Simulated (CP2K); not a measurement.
# C3H6B2O (SMILES C=CB1OB1C) at MNDO

What is the energy difference between two shapes of C3H6B2O at MNDO? 

Program for the calculation: CP2K 2026.2.

5 further runs of the same task are left out: 1 that didn't finish, 4 set aside as unsound or not needed.

### Step 1. The molecule

C3H6B2O has 12 atoms, charge 0, and is taken as a singlet. As SMILES, `C=CB1OB1C`. The shape comes from a force field and isn't a relaxed structure. This is one conformer, not always the lowest.

Bond lengths: C1–C2 1.298 Å, C2–B3 1.541 Å, B3–O4 1.501 Å, B3–B5 1.724 Å, O4–B5 1.429 Å, B5–C6 1.575 Å, C1–H7 1.111 Å, C1–H8 1.063 Å, C2–H9 1.039 Å, C6–H10 1.112 Å, C6–H11 1.097 Å, C6–H12 1.121 Å. Some angles: C1–C2–B3 120.9°, C2–B3–O4 156.2°, C2–B3–B5 145.0°, O4–B3–B5 52.0°, B3–O4–B5 72.0°, B3–B5–O4 55.9°, B3–B5–C6 141.1°, O4–B5–C6 149.5°, C1–C2–H9 120.1°, B3–C2–H9 118.9°.

### Step 2. Energy and gradient at MNDO

molecule.xyz

```xyz
12

C     -2.286800    -1.121900     1.145800
C     -1.230700    -1.098300     0.391000
B     -0.034800    -0.187700     0.729900
O      0.654900     1.019600     1.295100
B      1.325300     0.654300     0.087200
C      1.969500     1.074400    -1.287200
H     -2.394800    -0.430900     2.009000
H     -3.134700    -1.697100     0.863700
H     -1.162900    -1.730200    -0.431500
H      2.383800     0.152800    -1.750400
H      1.184100     1.510200    -1.917100
H      2.804300     1.799700    -1.101400
```

run.inp

```
&GLOBAL
   PROJECT run
   RUN_TYPE ENERGY_FORCE
   PRINT_LEVEL MEDIUM
&END GLOBAL
&FORCE_EVAL
   METHOD QS
   &DFT
      CHARGE 0
      MULTIPLICITY 1
      &QS
         METHOD MNDO
         EPS_DEFAULT 1.0E-10
         &SE
            &COULOMB
               CUTOFF [angstrom] 50
               RC_RANGE [angstrom] 0
            &END COULOMB
            &EXCHANGE
               CUTOFF [angstrom] 50
               RC_RANGE [angstrom] 0
            &END EXCHANGE
         &END SE
      &END QS
      &POISSON
         PERIODIC NONE
         POISSON_SOLVER ANALYTIC
      &END POISSON
      &SCF
         SCF_GUESS ATOMIC
         EPS_SCF 1.0E-06
         MAX_SCF 80
         ADDED_MOS 2
         &DIAGONALIZATION
            ALGORITHM STANDARD
         &END DIAGONALIZATION
         &MIXING
            METHOD DIRECT_P_MIXING
            ALPHA 0.4
         &END MIXING
      &END SCF
      &PRINT
         &MOMENTS
            PERIODIC F
            REFERENCE COM
            MAX_MOMENT 1
         &END MOMENTS
         &MO ON
            ENERGIES T
            OCCUPATION_NUMBERS T
            NDIGITS 6
            &EACH
               QS_SCF 0
            &END EACH
            ADD_LAST NUMERIC
         &END MO
         &HIRSHFELD OFF
         &END HIRSHFELD
      &END PRINT
   &END DFT
   &SUBSYS
      &CELL
         ABC [angstrom] 17.9 15.5 15.9
         PERIODIC NONE
      &END CELL
      &TOPOLOGY
         COORD_FILE_NAME molecule.xyz
         COORD_FILE_FORMAT XYZ
         &CENTER_COORDINATES
         &END CENTER_COORDINATES
      &END TOPOLOGY
   &END SUBSYS
   &PRINT
      &FORCES ON
      &END FORCES
   &END PRINT
&END FORCE_EVAL
```

Run with:

```
OMP_NUM_THREADS=1 cp2k.psmp -i run.inp -o run.out
```

Output:

```text
CP2K| version string:                                       CP2K version 2026.2
[...]
 GLOBAL| Method name                                                        CP2K
[...]
 GLOBAL| Run type                                                   ENERGY_FORCE
[...]
                             - Atoms:                                         12
[...]
                             - Spherical basis functions:                     30
[...]
 Number of electrons:                                                         30
[...]
     1 P_Mix/Diag. 0.40E+00    0.0     0.70104935       -24.6976178852 -2.47E+01
[...]
    19 DIIS/Diag.  0.16E-06    0.0     0.00000038       -34.1515311226 -5.83E-12
  *** SCF run converged in    19 steps ***
  Core-core repulsion energy [eV]:                           2065.50200380522392
  Core Hamiltonian energy [eV]:                             -1434.49657720936329
  Two-electron integral energy [eV]:                        -3120.63169852482497
  Electronic energy [eV]:                                   -2994.81242647177623
  Total energy [eV]:                                         -929.31042266655174
  Atomic reference energy [eV]:                               929.57923127732954
  Heat of formation [kcal/mol]:                                 6.19887431760388
[...]
 SE_DIPOLE| Moment [Debye]          1.04002492       0.97190897       0.76061689
 SE_DIPOLE| Derivative [a.u.]       0.00000000       0.00000000       0.00000000
 ENERGY| Total FORCE_EVAL ( QS ) energy [hartree]            -34.151531122613477
 FORCES| Atomic forces [hartree/bohr]
 FORCES|   Atom     x               y               z               |f|
 FORCES|      1 -4.60565035E-02  2.88964377E-02  4.44895759E-02   7.02533130E-02
 FORCES|      2  6.51858572E-02  4.40740191E-02  3.77776324E-02   8.72861080E-02
 FORCES|      3  9.99776247E-02  7.04454528E-02 -4.68244553E-02   1.30960364E-01
 FORCES|      4 -1.95683135E-02 -6.13261523E-02 -5.59296046E-02   8.52756502E-02
 FORCES|      5 -9.86023923E-02 -3.86676780E-02  2.59965816E-02   1.09057065E-01
 FORCES|      6  2.51736910E-02  4.28917210E-03  4.73228335E-02   5.37732488E-02
 FORCES|      7 -4.77365328E-03 -1.50546589E-02 -5.88615423E-03   1.68545938E-02
 FORCES|      8 -2.31150881E-02 -1.36511691E-02  3.91697562E-03   2.71294013E-02
 FORCES|      9  1.44768522E-02 -2.20983150E-02 -3.92692516E-02   4.73285209E-02
 FORCES|     10 -1.78396586E-03  4.26117200E-03 -6.12692210E-04   4.65999064E-03
 FORCES|     11 -4.39688457E-03  2.59441878E-03 -1.61736403E-03   5.35532158E-03
 FORCES|     12 -6.51722395E-03 -3.76269928E-03 -9.36407698E-03   1.20132448E-02
 FORCES| Sum     2.77555756E-17  1.66533454E-16  6.73072709E-16
[...]
```

Wall time 0.22 s (1 thread of Arm Neoverse V2, shared host).

### Step 3. The distorted shape, same level

molecule.xyz, as its differences from that of step 2:

```diff
@@ -4,3 +4,3 @@
 C     -1.230700    -1.098300     0.391000
-B     -0.034800    -0.187700     0.729900
+B     -0.276186    -0.610239     0.532087
 O      0.654900     1.019600     1.295100
```

calc.inp

```
&FORCE_EVAL
   METHOD QUICKSTEP
   &DFT
      &QS
         METHOD MNDO
         EPS_DEFAULT 1.0E-10
         &SE
            &COULOMB
               CUTOFF [angstrom] 50
               RC_RANGE [angstrom] 0
            &END COULOMB
            &EXCHANGE
               CUTOFF [angstrom] 50
               RC_RANGE [angstrom] 0
            &END EXCHANGE
         &END SE
      &END QS
      &POISSON
         PERIODIC NONE
         POISSON_SOLVER ANALYTIC
      &END POISSON
      &SCF
         SCF_GUESS ATOMIC
         EPS_SCF 1.0E-06
         MAX_SCF 80
         ADDED_MOS 2
         &DIAGONALIZATION
            ALGORITHM STANDARD
         &END DIAGONALIZATION
         &MIXING
            METHOD DIRECT_P_MIXING
            ALPHA 0.4
         &END MIXING
      &END SCF
      &PRINT
         &MOMENTS
            PERIODIC F
            REFERENCE COM
            MAX_MOMENT 1
         &END MOMENTS
         &MO ON
            ENERGIES T
            OCCUPATION_NUMBERS T
            NDIGITS 6
            &EACH
               QS_SCF 0
            &END EACH
            ADD_LAST NUMERIC
         &END MO
         &HIRSHFELD OFF
         &END HIRSHFELD
      &END PRINT
   &END DFT
   &SUBSYS
      &CELL
         ABC 17.9 15.5 15.9
         PERIODIC NONE
      &END CELL
      &TOPOLOGY
         COORD_FILE_NAME molecule.xyz
         COORD_FILE_FORMAT XYZ
         &CENTER_COORDINATES
         &END CENTER_COORDINATES
      &END TOPOLOGY
   &END SUBSYS
   &PRINT
      &FORCES ON
      &END FORCES
   &END PRINT
&END FORCE_EVAL
&GLOBAL
   PROJECT calc
   RUN_TYPE ENERGY_FORCE
   PRINT_LEVEL MEDIUM
&END GLOBAL
```

Run with:

```
OMP_NUM_THREADS=1 cp2k.psmp -i calc.inp -o calc.out
```

Output:

```text
CP2K| version string:                                       CP2K version 2026.2
[...]
 GLOBAL| Method name                                                        CP2K
[...]
 GLOBAL| Run type                                                   ENERGY_FORCE
[...]
                             - Atoms:                                         12
[...]
                             - Spherical basis functions:                     30
[...]
 Number of electrons:                                                         30
[...]
     1 P_Mix/Diag. 0.40E+00    0.0     0.79465410       -24.4610945585 -2.45E+01
[...]
    23 DIIS/Diag.  0.10E-06    0.0     0.00000082       -33.8505138373 -4.25E-12
  *** SCF run converged in    23 steps ***
  Core-core repulsion energy [eV]:                           2063.05567600343966
  Core Hamiltonian energy [eV]:                             -1448.53158580379568
  Two-electron integral energy [eV]:                        -3071.28683193801635
  Electronic energy [eV]:                                   -2984.17500177280408
  Total energy [eV]:                                         -921.11932576936431
  Atomic reference energy [eV]:                               929.57923127732954
  Heat of formation [kcal/mol]:                               195.09007107672707
[...]
 SE_DIPOLE| Moment [Debye]          3.29675226       2.34994491       1.84486072
 SE_DIPOLE| Derivative [a.u.]       0.00000000       0.00000000       0.00000000
 ENERGY| Total FORCE_EVAL ( QS ) energy [hartree]            -33.850513837333885
 FORCES| Atomic forces [hartree/bohr]
 FORCES|   Atom     x               y               z               |f|
 FORCES|      1 -9.80859218E-02  1.99503435E-02  6.56931959E-02   1.19726606E-01
 FORCES|      2 -4.60811451E-01 -2.06401963E-01 -4.66743161E-02   5.07077367E-01
 FORCES|      3  6.49901460E-01  3.01782321E-01  1.84503415E-02   7.16787899E-01
 FORCES|      4  8.55972972E-02 -4.65002719E-02 -1.64677560E-01   1.91331836E-01
 FORCES|      5 -1.45967592E-01  2.71969819E-02  1.66981754E-01   2.23448249E-01
 FORCES|      6  9.36610269E-03 -1.92250394E-02  3.37772165E-02   3.99778236E-02
 FORCES|      7 -4.69293833E-03 -1.28092805E-02 -4.37331374E-03   1.43257534E-02
 FORCES|      8 -2.43764434E-02 -1.95545408E-02  8.39212118E-03   3.23576693E-02
 FORCES|      9  1.58958861E-03 -4.73737912E-02 -6.76875557E-02   8.26341822E-02
 FORCES|     10 -1.08161776E-04  5.21102427E-03 -3.78231994E-03   6.43990815E-03
 FORCES|     11 -2.83554716E-03  3.32332892E-03 -3.37091206E-03   5.51796076E-03
 FORCES|     12 -9.57639243E-03 -5.59911254E-03 -2.72865173E-03   1.14237863E-02
 FORCES| Sum     4.71844785E-16 -1.11022302E-16 -1.66533454E-16
[...]
```

Run time: 0.22 s. Hardware: 1 thread of Arm Neoverse V2, shared host.

### Step 4. Outcome

At MNDO:

| quantity | value |
| --- | --- |
| first shape: total energy | -34.15153 Eh |
| first shape: dipole moment | 1.61 D |
| first shape: HOMO energy | -8.54 eV |
| first shape: LUMO energy | -0.03 eV |
| first shape: HOMO–LUMO gap | 8.51 eV |
| first shape: heat of formation at this unrelaxed shape | 6.2 kcal/mol |
| first shape: largest force on an atom | 6.734 eV/Å |
| distorted shape: total energy | -33.85051 Eh |
| distorted shape: dipole moment | 4.45 D |
| distorted shape: HOMO energy | -7.06 eV |
| distorted shape: LUMO energy | -1.34 eV |
| distorted shape: HOMO–LUMO gap | 5.72 eV |
| distorted shape: heat of formation at this unrelaxed shape | 195.1 kcal/mol |
| distorted shape: largest force on an atom | 36.859 eV/Å |
| energy change with the atoms displaced | 8.191 eV |

With the atoms displaced the energy rises by 8.19 eV (189 kcal/mol). The first shape isn't relaxed at this level, so the change isn't measured from a minimum. 
